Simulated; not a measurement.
# Ca2MgPd2: the cost of one run

Program: an electronic-structure code. Level of theory: DFT PBE, scalar-relativistic, plane waves, PAW. These are calculated values, not measurements.

### 1 The structure to begin with

Symmetry: I4/mmm, No. 139, tetragonal system. Conventional cell: a = 4.515 Å, b = 4.515 Å, c = 11.093 Å, α = 90.00°, β = 90.00°, γ = 90.00°. Ca (site symmetry -4m2) has 4 Pd at 2.73 Å as nearest neighbours. Mg (site symmetry 4/mmm) has 8 Pd at 3.43 Å and 8 Ca at 3.58 Å as nearest neighbours. Pd (site symmetry 4mm) is surrounded by 1 Pd at 2.48 Å and 4 Ca at 2.73 Å.

Structure file:

```
CELL_PARAMETERS angstrom
-2.25754 2.25754 5.54656
2.25754 -2.25754 5.54656
2.25754 2.25754 -5.54656
ATOMIC_POSITIONS crystal
Ca 0.75000 0.25000 0.50000
Ca 0.25000 0.75000 0.50000
Mg 0.00000 0.00000 0.00000
Pd 0.38800 0.38800 0.00000
Pd 0.61200 0.61200 0.00000
```

This is candidate A: LiCu2P2 type (I4/mmm, No. 139).

(A quick probe on a coarse mesh, which set the mesh and smearing, is not shown.)

### 3 A loose first relaxation (candidate A)

input.yaml

```yaml
crystal:
  lattice:
    - [-2.2575351786, 2.2575351786, 5.5465554299]
    - [2.2575351786, -2.2575351786, 5.5465554299]
    - [2.2575351786, 2.2575351786, -5.5465554299]
  atoms:
    - { symbol: Ca, position: [0.75, 0.25, 0.5] }
    - { symbol: Ca, position: [0.25, 0.75, 0.5] }
    - { symbol: Mg, position: [0.0, 0.0, 0.0] }
    - { symbol: Pd, position: [0.388, 0.388, 0.0] }
    - { symbol: Pd, position: [0.612, 0.612, 0.0] }
basis:
  ecutwfc: 420
kpoints:
  mp_grid: { grid: [6, 6, 6] }
hamiltonian:
  xc: pbe
scf:
  occupations: { method: gaussian, width: 0.1 }
  lower_state_search: "off"
output:
  forces: true
  stress: true
  eigenvalues: true
relax:
  adjacent_minimum: "off"
  f_tol: 0.04
  max_steps: 70
  cell: { stress_tol: 0.4 }
```

Run with:

```console
$ dft run input.yaml --threads 1 --pin off --max-ram 2560MiB --backend cpu --events-out ev --progress --plain --runs-dir out
```

What time and memory should one allow on 1 thread of Arm Neoverse V1, shared host?

About 34 s, with a peak of 0.43 GiB.
